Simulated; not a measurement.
# SiO: the cost of one run

Method: DFT PBE+D3(BJ), scalar-relativistic, plane waves, PAW.

8 further runs of the same task are left out: 8 set aside as unsound or not needed.

## Step 1: The structure to begin with

It takes space group Pmn2_1 (No. 31, orthorhombic). Conventional cell: a = 2.797 Å, b = 30.000 Å, c = 3.119 Å, α = 90.00°, β = 90.00°, γ = 90.00°. Si (site symmetry m) has 3 O at 1.90 to 1.97 Å as nearest neighbours. Around O (site symmetry m) lie 3 Si at 1.90 to 1.97 Å.

Coordinates:

```
Si O
1.0
     3.11850    0.00000    0.00000
     0.00000    2.79720    0.00000
     0.00000    0.00000   30.00000
Si O
2 2
Direct
  0.06000 0.25000 0.53465
  0.56000 0.75000 0.46535
  0.50000 0.75000 0.52835
  0.00000 0.25000 0.47165
```

## Step 6: The grid

Atoms count from 1 in the order of the input.

The upper layer of a bilayer is slid over the lower one; relaxed at each slide: the heights of all atoms; the origin of the map has Si6 above Si1.

The axes are (1) slide of the upper layer along the first cell vector, from Si6 above Si1: 6 values from 0.000 to 0.833, periodic; (2) slide of the upper layer along the second cell vector, from Si6 above Si1: 6 values from 0.000 to 0.833, periodic.

Relaxed at each point: the heights of all atoms. Points are written as (first, second).

The two vectors of the plane (Å): (4.436, 0.000, 0.000); (0.000, 2.675, 0.000).

(The set-up runs are not shown.)

## Step 7: The run at (0/6, 0/6) of the map's two axes

The input, input.yaml:

```yaml
crystal:
  lattice:
    - [4.4361083514, 0.0, 0.0]
    - [0.0, 2.6750283611, 0.0]
    - [0.0, 0.0, 21.714102006]
  atoms:
    - { symbol: Si, position: [0.1680210534, 0.25, 0.3042746599] }
    - { symbol: Si, position: [0.6680210534, 0.75, 0.2072385954] }
    - { symbol: O, position: [0.3919789466, 0.75, 0.2698897318] }
    - { symbol: O, position: [-0.1080210534, 0.25, 0.2416235235] }
    - { symbol: Si, position: [-0.3319789466, -0.25, 0.5901281113] }
    - { symbol: Si, position: [0.1680210534, 0.25, 0.4930920468] }
    - { symbol: O, position: [-0.1080210534, 0.25, 0.5557431832] }
    - { symbol: O, position: [-0.6080210534, -0.25, 0.5274769749] }
basis:
  ecutwfc: 420
kpoints:
  mp_grid: { grid: [6, 10, 1] }
hamiltonian:
  xc: pbe
  dispersion: d3bj
scf:
  occupations: { method: gaussian, width: 0.05 }
output:
  forces: true
  eigenvalues: true
relax:
  adjacent_minimum: "off"
  f_tol: 0.003
  max_steps: 20
  constraints: [{ site: 1 }, { sites: [0, 2, 3, 4, 5, 6, 7], fix: xy }]
efield:
  axis: 3
  dipole_correction: true
  ramp_width: 0.04
```

Launch:

```sh
dft run input.yaml --threads 1 --pin off --max-ram 3072MiB --backend cpu --events-out ev --progress --plain --runs-dir out
```

What time and memory should one allow on 1 thread of AMD EPYC 9R45 (Zen 5), shared host?

About 16 s, with a peak of 0.53 GiB.
